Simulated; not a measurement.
# Zn3W: a trial structure relaxed, part 2 of 2

The task: take a trial cell of Zn3W to zero force and stress.

DFT PBE, scalar-relativistic, plane waves, PAW. The steps go on from the part before.

## 4. Full relaxation

The end of the coarse run is made exact in the group found at a tolerance of 0.06 Å and reduced to its primitive cell.

Contents of input.yaml:

```yaml
crystal:
  lattice:
    - [3.8523865155, 0.0, 0.0]
    - [-1.9261932578, 3.3362645876, 0.0]
    - [0.0, 0.0, 5.4274775997]
  atoms:
    - { symbol: Zn, position: [0.3333333333, 0.6666666667, 0.750131794] }
    - { symbol: Zn, position: [0.6666666667, 0.3333333333, 0.249868206] }
    - { symbol: Zn, position: [0.0, 0.0, 0.5] }
    - { symbol: W, position: [0.0, 0.0, 0.0] }
basis:
  ecutwfc: 420
kpoints:
  mp_grid: { grid: [12, 12, 8] }
hamiltonian:
  xc: pbe
scf:
  occupations: { method: gaussian, width: 0.1 }
output:
  forces: true
  stress: true
  eigenvalues: true
relax:
  adjacent_minimum: "off"
  f_tol: 0.01
  max_steps: 80
  cell: { stress_tol: 0.05 }
```

The run is started by

```bash
$ dft run input.yaml --threads 1 --pin off --max-ram 2560MiB --backend cpu --events-out ev --progress --plain --runs-dir out
```

Output, cut to the lines that bear on the results:

```text
Warning: RAYON_NUM_THREADS=1 ignored (pool sized by the plan → 1); use --threads N
[...]
Pseudopotentials: kind: paw
Pseudopotential: Zn, paw, valence charge 12, recommended cutoff 420 eV (normal), Zn.paw
Pseudopotential: W, paw, valence charge 14, recommended cutoff 420 eV (normal), W.paw
Functional definition: PBE
[...]
Crystal: 4 atoms, lattice volume = 69.757 Å³
Basis set: ecut = 420 eV, 1351 PW (Γ), exchange–correlation on 54×54×80 points (8 copies of the dense FFT grid, shifted against one another)
Bands: 30, of which v1, the nominal top of the filled ones, is band 25 counted from 1 (24 counted from 0)
Symmetry: 12 space group operations
Space group: P-3m1 (ITA 164), of the structure as read, at distance tolerance 4.1e-5 Å
k-points: 131 of 1152
[...]
SCF iter   1: F=—  HF=-20339.029207 eV  |F-HF|=—  |Δ(HF+E_count)|=         —  Δρ=6.38e-3  dr2=3.14e-2  ethr=1.77e-3  ⟨swp⟩=5.5  Hψ=17626  notcnv=0
[...]
        0.011796       0.000000       0.000000
        0.000000       0.011796       0.000000
        0.000000       0.000000       0.012763
  P = ⅓ Tr σ = 0.0121 GPa (0.121 kbar)
--- Band table (eV; the first three rows and the last of 131) ---
[...]
--- Relaxed structure (4 steps of the walk, 4 accepted, 1 SCFs on fresh bases) ---
  F+E_penalty+E_count = -20339.02596430 eV   max|allowed force component| = 1.558e-3 eV/Å   (the final SCF, on the basis selected at the relaxed cell)
  cell:  # Å, volume = 69.6198 Å³
    - [3.841653150521202, 2.8787073924029502e-11, -3.003928763809401e-34]
    - [-1.9208265752855316, 3.3269692208654913, 1.0997361347438603e-33]
    - [-4.232118457368193e-34, 1.54472323693939e-33, 5.447108301667214]
  atoms:
    - { symbol: Zn, position: [0.33333333333333337, 0.6666666666666667, 0.7502356762870245] }
    - { symbol: Zn, position: [0.6666666666666667, 0.3333333333333333, 0.24976432371297533] }
    - { symbol: Zn, position: [-9.795527857616424e-37, 5.923044525215171e-35, 0.49999999999999994] }
    - { symbol: W, position: [-4.742838950092633e-36, 6.524368842499073e-35, -4.118046071574423e-84] }
```

Wall time 28 s (1 thread of AMD EPYC 9R45 (Zen 5), shared host); peak memory 0.55 GiB.

The steps of the relaxation:

| step | energy from step 1 (eV/cell) | largest force component (eV/Å) | pressure (GPa) | volume (Å³) |
| --- | --- | --- | --- | --- |
| 1 | 0.0000 | 0.0128 | -0.10 | 69.76 |
| 2 | -0.0003 | 0.0019 | 0.00 | 69.68 |
| 3 | -0.0004 | 0.0008 | -0.06 | 69.68 |
| 4 | -0.0004 | 0.0016 | 0.01 | 69.62 |
| 5 | -0.0003 | 0.0016 | 0.01 | 69.62 |

Step 1 is the start. Step 5 repeats the geometry before it on a plane-wave basis chosen anew for that cell, so its energy need not be comparable with the rows above.

|  | before | after | change |
| --- | --- | --- | --- |
| a (Å) | 3.852 | 3.842 | -0.3 % |
| b (Å) | 3.852 | 3.842 | -0.3 % |
| c (Å) | 5.427 | 5.447 | +0.4 % |
| volume (Å³/atom) | 17.44 | 17.40 | -0.2 % |
| shortest distance (Å) | 2.605 | 2.602 | -0.1 % |
| space group (0.01 Å) | P-3m1 | P-3m1 | same |

Forces and stress were held to the start's 12 operations: a distortion of lower symmetry was not tested.

## 5. Outcome

This closing draws on all 2 parts. Changes of volume or cell count from the first structure of part 1.

| quantity | value |
| --- | --- |
| symmetry at the end (tolerance 0.05 Å) | space group P-3m1 (No. 164) |
| conventional cell | a = 3.842 Å, b = 3.842 Å, c = 5.447 Å, α = 90.00°, β = 90.00°, γ = 120.00° |
| volume | 17.40 Å³/atom |
| energy over the elements | +0.72 eV/atom |
| gap on the mesh | none (metal) |

What this shows: The space group P-3m1 (No. 164) is kept, and the volume per atom shrinks by 3.0 % from the first guess. The formation energy is positive, so the separate elements lie lower. No finished test with a distortion of lower symmetry is shown, so the end may be a saddle point. The runs treat W without spin-orbit coupling.
